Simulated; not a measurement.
# Si64C defect cell: relaxing the atoms and nudged elastic band, part 2 of 3

The task, for Si64C defect cell: 3 runs in a chain (relaxing the atoms and nudged elastic band).

DFT r2SCAN, scalar-relativistic, plane waves, PAW. Earlier steps stand in the parts before.

### Step 4. Nudged elastic band

It takes the final geometry of step 2.

input.yaml reads:

```yaml
crystal:
  lattice:
    - [10.862, 0.0, 0.0]
    - [0.0, 10.862, 0.0]
    - [0.0, 0.0, 10.862]
  atoms:
    - { symbol: Si, position: [0.0, 0.0, -0.0002927988] }
    - { symbol: Si, position: [0.0, 0.0, 0.5014679756] }
    - { symbol: Si, position: [0.0, 0.5, -0.0003168948] }
    - { symbol: Si, position: [0.0, 0.5, 0.4989318865] }
    - { symbol: Si, position: [0.5, 0.0, -0.0003168948] }
    - { symbol: Si, position: [0.5, 0.0, 0.4989318865] }
    - { symbol: Si, position: [0.5, 0.5, -0.0028170008] }
    - { symbol: Si, position: [0.5, 0.5, 0.4404483249] }
    - { symbol: Si, position: [0.0020846614, 0.2497696533, 0.2524984379] }
    - { symbol: Si, position: [-0.0001120417, 0.2501143484, 0.7480426677] }
    - { symbol: Si, position: [-0.0020846614, 0.7502303467, 0.2524984379] }
    - { symbol: Si, position: [0.0001120417, 0.7498856516, 0.7480426677] }
    - { symbol: Si, position: [0.4981750342, 0.2446278947, 0.2404727289] }
    - { symbol: Si, position: [0.5015473563, 0.2449077421, 0.7561124158] }
    - { symbol: Si, position: [0.5018249658, 0.7553721053, 0.2404727289] }
    - { symbol: Si, position: [0.4984526437, 0.7550922579, 0.7561124158] }
    - { symbol: Si, position: [0.2497696533, 0.0020846614, 0.2524984379] }
    - { symbol: Si, position: [0.2501143484, -0.0001120417, 0.7480426677] }
    - { symbol: Si, position: [0.2446278947, 0.4981750342, 0.2404727289] }
    - { symbol: Si, position: [0.2449077421, 0.5015473563, 0.7561124158] }
    - { symbol: Si, position: [0.7502303467, -0.0020846614, 0.2524984379] }
    - { symbol: Si, position: [0.7498856516, 0.0001120417, 0.7480426677] }
    - { symbol: Si, position: [0.7553721053, 0.5018249658, 0.2404727289] }
    - { symbol: Si, position: [0.7550922579, 0.4984526437, 0.7561124158] }
    - { symbol: Si, position: [0.2482358547, 0.2482358547, -0.0018898929] }
    - { symbol: Si, position: [0.2623106957, 0.2623106957, 0.5041256934] }
    - { symbol: Si, position: [0.2474544757, 0.7525455243, 0.001363752] }
    - { symbol: Si, position: [0.2517180524, 0.7482819476, 0.4996235654] }
    - { symbol: Si, position: [0.7525455243, 0.2474544757, 0.001363752] }
    - { symbol: Si, position: [0.7482819476, 0.2517180524, 0.4996235654] }
    - { symbol: Si, position: [0.7517641453, 0.7517641453, -0.0018898929] }
    - { symbol: Si, position: [0.7376893043, 0.7376893043, 0.5041256934] }
    - { symbol: Si, position: [0.1247437957, 0.1247437957, 0.1256679118] }
    - { symbol: Si, position: [0.1299960007, 0.1299960007, 0.6233518905] }
    - { symbol: Si, position: [0.1203711066, 0.6269462596, 0.1232927326] }
    - { symbol: Si, position: [0.125503379, 0.6238549867, 0.6240995859] }
    - { symbol: Si, position: [0.6269462596, 0.1203711066, 0.1232927326] }
    - { symbol: Si, position: [0.6238549867, 0.125503379, 0.6240995859] }
    - { symbol: Si, position: [0.6257137718, 0.6257137718, 0.1197315394] }
    - { symbol: Si, position: [0.6131021598, 0.6131021598, 0.6457853632] }
    - { symbol: Si, position: [0.1282504663, 0.376190914, 0.3760761337] }
    - { symbol: Si, position: [0.1217941342, 0.3742267823, 0.8761398055] }
    - { symbol: Si, position: [0.125135362, 0.874864638, 0.3764332319] }
    - { symbol: Si, position: [0.1240938437, 0.8759061563, 0.8729464178] }
    - { symbol: Si, position: [0.6348408147, 0.3651591853, 0.3530430227] }
    - { symbol: Si, position: [0.6278464014, 0.3721535986, 0.877633445] }
    - { symbol: Si, position: [0.623809086, 0.8717495337, 0.3760761337] }
    - { symbol: Si, position: [0.6257732177, 0.8782058658, 0.8761398055] }
    - { symbol: Si, position: [0.376190914, 0.1282504663, 0.3760761337] }
    - { symbol: Si, position: [0.3742267823, 0.1217941342, 0.8761398055] }
    - { symbol: Si, position: [0.3651591853, 0.6348408147, 0.3530430227] }
    - { symbol: Si, position: [0.3721535986, 0.6278464014, 0.877633445] }
    - { symbol: Si, position: [0.874864638, 0.125135362, 0.3764332319] }
    - { symbol: Si, position: [0.8759061563, 0.1240938437, 0.8729464178] }
    - { symbol: Si, position: [0.8717495337, 0.623809086, 0.3760761337] }
    - { symbol: Si, position: [0.8782058658, 0.6257732177, 0.8761398055] }
    - { symbol: Si, position: [0.3742862282, 0.3742862282, 0.1197315394] }
    - { symbol: Si, position: [0.3868978402, 0.3868978402, 0.6457853632] }
    - { symbol: Si, position: [0.3730537404, 0.8796288934, 0.1232927326] }
    - { symbol: Si, position: [0.3761450133, 0.874496621, 0.6240995859] }
    - { symbol: Si, position: [0.8796288934, 0.3730537404, 0.1232927326] }
    - { symbol: Si, position: [0.874496621, 0.3761450133, 0.6240995859] }
    - { symbol: Si, position: [0.8752562043, 0.8752562043, 0.1256679118] }
    - { symbol: Si, position: [0.8700039993, 0.8700039993, 0.6233518905] }
    - { symbol: C, position: [0.5, 0.5, 0.5998064129] }
scf:
  occupations: { method: fixed }
output:
  forces: true
  stress: false
kpoints:
  mp_grid: { grid: [2, 2, 2], shift: [0.5, 0.5, 0.5] }
hamiltonian:
  xc: r2scan
neb:
  images: 5
  f_tol: 0.06
  max_iterations: 70
  final_atoms:
    - { symbol: Si, position: [0.0002562041, 0.0002562041, -0.0006679096] }
    - { symbol: Si, position: [-0.0049960004, -0.0049960004, 0.5016481048] }
    - { symbol: Si, position: [0.0046288919, 0.4980537407, 0.0017072648] }
    - { symbol: Si, position: [-0.0005033794, 0.5011450144, 0.5009004151] }
    - { symbol: Si, position: [0.4980537407, 0.0046288919, 0.0017072648] }
    - { symbol: Si, position: [0.5011450144, -0.0005033794, 0.5009004151] }
    - { symbol: Si, position: [0.4992862276, 0.4992862276, 0.0052684624] }
    - { symbol: Si, position: [0.5118978377, 0.5118978377, 0.4792146344] }
    - { symbol: Si, position: [0.0009061551, 0.2490938449, 0.252053582] }
    - { symbol: Si, position: [-0.0001353612, 0.2501353612, 0.7485667693] }
    - { symbol: Si, position: [0.0032058664, 0.7507732166, 0.2488601947] }
    - { symbol: Si, position: [-0.0032504656, 0.7488090874, 0.7489238658] }
    - { symbol: Si, position: [0.4992267834, 0.2467941336, 0.2488601947] }
    - { symbol: Si, position: [0.5011909126, 0.2532504656, 0.7489238658] }
    - { symbol: Si, position: [0.4971536009, 0.7528463991, 0.2473665552] }
    - { symbol: Si, position: [0.4901591867, 0.7598408133, 0.7719569829] }
    - { symbol: Si, position: [0.2490938449, 0.0009061551, 0.252053582] }
    - { symbol: Si, position: [0.2501353612, -0.0001353612, 0.7485667693] }
    - { symbol: Si, position: [0.2467941336, 0.4992267834, 0.2488601947] }
    - { symbol: Si, position: [0.2532504656, 0.5011909126, 0.7489238658] }
    - { symbol: Si, position: [0.7507732166, 0.0032058664, 0.2488601947] }
    - { symbol: Si, position: [0.7488090874, -0.0032504656, 0.7489238658] }
    - { symbol: Si, position: [0.7528463991, 0.4971536009, 0.2473665552] }
    - { symbol: Si, position: [0.7598408133, 0.4901591867, 0.7719569829] }
    - { symbol: Si, position: [0.2497437959, 0.2497437959, -0.0006679096] }
    - { symbol: Si, position: [0.2549960004, 0.2549960004, 0.5016481048] }
    - { symbol: Si, position: [0.2453711081, 0.7519462593, 0.0017072648] }
    - { symbol: Si, position: [0.2505033794, 0.7488549856, 0.5009004151] }
    - { symbol: Si, position: [0.7519462593, 0.2453711081, 0.0017072648] }
    - { symbol: Si, position: [0.7488549856, 0.2505033794, 0.5009004151] }
    - { symbol: Si, position: [0.7507137724, 0.7507137724, 0.0052684624] }
    - { symbol: Si, position: [0.7381021623, 0.7381021623, 0.4792146344] }
    - { symbol: Si, position: [0.125, 0.125, 0.1252928008] }
    - { symbol: Si, position: [0.125, 0.125, 0.6235320235] }
    - { symbol: Si, position: [0.125, 0.625, 0.1253168907] }
    - { symbol: Si, position: [0.125, 0.625, 0.6260681172] }
    - { symbol: Si, position: [0.625, 0.125, 0.1253168907] }
    - { symbol: Si, position: [0.625, 0.125, 0.6260681172] }
    - { symbol: Si, position: [0.625, 0.625, 0.1278170018] }
    - { symbol: Si, position: [0.625, 0.625, 0.6845516754] }
    - { symbol: Si, position: [0.124887958, 0.37511435, 0.3769573306] }
    - { symbol: Si, position: [0.1270846612, 0.3747696528, 0.8725015629] }
    - { symbol: Si, position: [0.125112042, 0.87488565, 0.3769573306] }
    - { symbol: Si, position: [0.1229153388, 0.8752303472, 0.8725015629] }
    - { symbol: Si, position: [0.6265473565, 0.3699077428, 0.3688875863] }
    - { symbol: Si, position: [0.6231750275, 0.3696278968, 0.8845272701] }
    - { symbol: Si, position: [0.6234526435, 0.8800922572, 0.3688875863] }
    - { symbol: Si, position: [0.6268249725, 0.8803721032, 0.8845272701] }
    - { symbol: Si, position: [0.37511435, 0.124887958, 0.3769573306] }
    - { symbol: Si, position: [0.3747696528, 0.1270846612, 0.8725015629] }
    - { symbol: Si, position: [0.3699077428, 0.6265473565, 0.3688875863] }
    - { symbol: Si, position: [0.3696278968, 0.6231750275, 0.8845272701] }
    - { symbol: Si, position: [0.87488565, 0.125112042, 0.3769573306] }
    - { symbol: Si, position: [0.8752303472, 0.1229153388, 0.8725015629] }
    - { symbol: Si, position: [0.8800922572, 0.6234526435, 0.3688875863] }
    - { symbol: Si, position: [0.8803721032, 0.6268249725, 0.8845272701] }
    - { symbol: Si, position: [0.3732358541, 0.3732358541, 0.1268898954] }
    - { symbol: Si, position: [0.3873106962, 0.3873106962, 0.6208743059] }
    - { symbol: Si, position: [0.3724544764, 0.8775455236, 0.1236362476] }
    - { symbol: Si, position: [0.3767180547, 0.8732819453, 0.6253764341] }
    - { symbol: Si, position: [0.8775455236, 0.3724544764, 0.1236362476] }
    - { symbol: Si, position: [0.8732819453, 0.3767180547, 0.6253764341] }
    - { symbol: Si, position: [0.8767641459, 0.8767641459, 0.1268898954] }
    - { symbol: Si, position: [0.8626893038, 0.8626893038, 0.6208743059] }
    - { symbol: C, position: [0.625, 0.625, 0.5251935828] }
```

The run is started by

```
> dft run input.yaml --threads 8 --pin off --max-ram 18432MiB --backend cpu --events-out ev --progress --plain --runs-dir out
```

Standard output:

```text
Warning: neb: disabling space-group detection — the band's intermediate images generally break the endpoint symmetry, so no spatial operation reduces the k-mesh or symmetrises the density, except that a semilocal band can use its path's symmetry ahead of convergence; time reversal is kept, so that k and −k are solved as one point where they differ and the mesh holds both, and exact exchange and, on two spinor components, a DFT+U term hold to it where the run has them: on two components no moment then forms, and a state that bears one, which a typed moment (crystal.atoms[].spin; refused beside efield: under a hybrid functional) reaches, can lie lower, under hf by electronvolts; crystal.symmetry.detect: false (a key that needs symmetry detection or time reversal refuses this as the deck is read) with time_reversal: false beside it drops time reversal too
Warning: RAYON_NUM_THREADS=8 ignored (pool sized by the plan → 8); use --threads N
Engine: dft, x86_64-unknown-linux-gnu
Pseudopotentials: kind: paw
Pseudopotential: Si, paw, valence charge 4, recommended cutoff 500 eV (meta_gga), Si.paw
Pseudopotential: C, paw, valence charge 4, recommended cutoff 500 eV (meta_gga), C.paw
Functional definition: r2SCAN
  parameter k0 = 0.174
  parameter k1 = 0.065
  parameter a1 = 4.9479
  exchange = r2scan_x(k0 = k0, k1 = k1, a1 = a1)
  correlation = r2scan_c
parallel-image band execution: 2 concurrent image workers
NEB image 0
Crystal: 65 atoms, lattice volume = 1281.532 Å³
Basis set: ecut = 500 eV, 32531 PW (Γ), exchange–correlation on 320×320×320 points (64 copies of the dense FFT grid, shifted against one another)
Bands: 195, of which v1, the nominal top of the filled ones, is band 130 counted from 1 (129 counted from 0)
Symmetry: 1 space group operations
k-points: 4 of 8 (time reversal used)
Non-local potential: Si, projectors of the file, l = 0: 2, l = 1: 2, l = 2: 2
Non-local potential: C, projectors of the file, l = 0: 2, l = 1: 2, l = 2: 1
PAW form: soft (Blöchl's): semilocal exchange-correlation on the pseudo side does not see the compensation charge
PAW frozen core: Si, regenerated for the run's functional (the file was generated under x = pbe(κ = 0.804, μ = 0.2195149727645171), c = pbe(β = 0.06672455060314922))
PAW frozen core: C, regenerated for the run's functional (the file was generated under x = pbe(κ = 0.804, μ = 0.2195149727645171), c = pbe(β = 0.06672455060314922))
PAW one-centre angular grid: Si, 302 points (default); XC on 160 Gauss nodes
PAW one-centre angular grid: C, 302 points (default); XC on 239 of its mesh's 2573 points in the sphere
Initial density: superposition of atomic densities (neutral atoms: chi_scale 0, normalization atom), corrected by the library's trained network
Initial wavefunctions: pseudopotential atomic-orbital guess
Functional: x = r2scan, c = r2scan; τ floored in thin density (d = 2e-4 eV/Å³)
SCF iter   1: F=-41147.904268 eV  HF=-41147.609514 eV  |F-HF|=2.95e-1  |Δ(HF+E_count)|=         —  Δρ=4.51e-3  dr2=3.75e-1  dr2_τ=6.37e-1  ethr=1.77e-3  ⟨swp⟩=5.0  Hψ=2772  notcnv=0  defer=248
preconditioner: auto → Resta (q_TF=auto, 2.091 Å⁻¹)  ε∞=4.9  [insulator: Δε(μ)=0.681 eV  Ē_g=8.467 eV  n_scr=202 (ndim 8)  ℏωp=16.7 eV  f_vac=0.000  ε∞_Penn≈4.9]
SCF iter   2: F=-41148.060705 eV  HF=-41148.083336 eV  |F-HF|=2.26e-2  |Δ(HF+E_count)|=   4.74e-1  Δρ=2.66e-3  dr2=8.47e-2  dr2_τ=3.01e-3  ethr=1.44e-4  ⟨swp⟩=3.0  Hψ=1360  notcnv=0  defer=252
SCF iter   3: F=-41148.067698 eV  HF=-41148.073984 eV  |F-HF|=6.29e-3  |Δ(HF+E_count)|=   9.35e-3  Δρ=8.30e-4  dr2=1.23e-2  dr2_τ=1.48e-3  ethr=3.26e-5  ⟨swp⟩=3.0  Hψ=1092  notcnv=0  defer=252
SCF iter   4: F=-41148.072308 eV  HF=-41148.072491 eV  |F-HF|=1.83e-4  |Δ(HF+E_count)|=   1.49e-3  Δρ=1.59e-4  dr2=6.30e-4  dr2_τ=2.22e-5  ethr=4.72e-6  ⟨swp⟩=3.0  Hψ=1092  notcnv=0  defer=252
SCF iter   5: F=-41148.072620 eV  HF=-41148.072587 eV  |F-HF|=3.32e-5  |Δ(HF+E_count)|=   9.61e-5  Δρ=6.10e-5  dr2=6.18e-5  dr2_τ=5.34e-7  ethr=2.42e-7  ⟨swp⟩=2.0  Hψ=1080  notcnv=0  defer=252
[... 100 lines left out ...]
  atom  40  Si    -0.52594923    -0.52594923    -0.23426866
  atom  41  Si    -0.00121183     0.03322940    -0.03573815
  atom  42  Si    -0.08408867    -0.00633467     0.07834158
  atom  43  Si    -0.00415774     0.02407960     0.00346848
  atom  44  Si    -0.03135019     0.04210560    -0.00396601
  atom  45  Si     0.10123901    -0.08308154    -0.16051396
  atom  46  Si     0.03788460    -0.03663627     0.01285772
  atom  47  Si     0.00616128    -0.00370072    -0.02611063
  atom  48  Si    -0.00169057     0.00806163    -0.01332427
  atom  49  Si     0.03322940    -0.00121183    -0.03573815
  atom  50  Si    -0.00633467    -0.08408867     0.07834158
  atom  51  Si    -0.08308154     0.10123901    -0.16051396
  atom  52  Si    -0.03663627     0.03788460     0.01285772
  atom  53  Si     0.02407960    -0.00415774     0.00346848
  atom  54  Si     0.04210560    -0.03135019    -0.00396601
  atom  55  Si    -0.00370072     0.00616128    -0.02611063
  atom  56  Si     0.00806163    -0.00169057    -0.01332427
  atom  57  Si    -0.03212956    -0.03212956    -0.01799283
  atom  58  Si     0.58821004     0.58821004     0.30765384
  atom  59  Si    -0.02058183     0.07211155    -0.00356276
  atom  60  Si    -0.03048959     0.02279945     0.01976537
  atom  61  Si     0.07211155    -0.02058183    -0.00356276
  atom  62  Si     0.02279945    -0.03048959     0.01976537
  atom  63  Si     0.02621769     0.02621769     0.00360362
  atom  64  Si    -0.01575428    -0.01575428     0.02893655
  atom  65  C     -0.84840657    -0.84840657     0.62675789
  max |Σ_I F_I| component: 1.56e-5 eV/Å
--- Band table (eV) ---
[... 3 lines left out ...]
End of that report.
this run last wrote the band of iteration 4 to <dir>
Error: did not converge after 100 iterations: dr2 = 6.62e-2 (threshold 1.00e-7), under the density mixer `msr1`, which `scf.mixing.algorithm: auto` chose by the deck's other keys (type `scf.mixing.algorithm: msr1` to keep it); at k-index 0, counted from 0 in this SCF's own list of k-points, the highest band that the last eigensolve's fill by count filled, 6.742705 eV, and the lowest that it left empty, 6.743659 eV, lay 9.549e-4 eV apart, the closest at any k-point: where those lie closer than the levels still move from one iteration to the next, and no symmetry of the run holds them equal, such a fill need not settle, and opposed starting moments at zero total moment, or else a narrow smearing, may settle it (`scf.occupations.method`, Limitations, in the input reference); raise `scf.max_iter`, which need not help a stalled SCF, or adjust the mixing (`scf.mixing`) or, under a smearing, its width (`scf.occupations.width`, in either direction: another width is another result); this SCF holds its density and magnetisation to the symmetry operations that it keeps, and cannot end on a state that breaks one of them: if the state sought breaks one, re-run with `crystal.symmetry.detect: false`, without `crystal.symmetry.time_reversal: true`, on a non-collinear deck whose state breaks time reversal, with `crystal.symmetry.time_reversal: false` beside it (there exact exchange or a DFT+U term alone can polarise the run; a magnetic state wants starting moments), where the deck allows it (that run may end on another state, and need not converge either); this run sums exchange and correlation on more points than the dense box has (`basis.xc_grid`), where a deck that converges on the dense box may not converge: try another level (where the key is left out runs that use forces, runs that use the stress, dielectric runs by a finite field, finite-displacement phonons, runs of phonons.displacement_patterns under a GGA or a meta-GGA, phonons by method: dfpt, dielectric runs by the response, runs on support functions, runs on PAW files under a meta-GGA or a hybrid on one, runs at kind: all_electron or under a hybrid on a GGA, runs under a text's formulas of a gradient, and runs on PAW files that evaluate rPW86 or Becke's exchange or LYP's correlation can take a finer level, which can go by the root key accuracy; a number is taken as typed), or, where it is served, `1`, the dense box, on which forces and the stress change with where the atoms sit on the grid; a lower level also moves a field's Born charges, by the response (dielectric, § Limitations, in the input reference) or by a finite field; under a meta-GGA, try another mixer (`scf.mixing.algorithm: anderson` or `broyden`); mind that the stability of the state on which such a run converges can go unchecked at the default of `scf.lower_state_search`; see `basis.xc_grid`, Limitations — the other mixer that `auto` picks from is left to try (`scf.mixing.algorithm: broyden`); it can need more iterations, either can converge an SCF that the other leaves open, and the two can end on different states; the input reference at `scf.mixing.algorithm` says more, and from which start to try it
```

It took 8.4 min on 8 threads of Intel Xeon 6975P-C (Granite Rapids), shared host; peak memory 12 GiB.

(Part 2 of 3 ends here.)
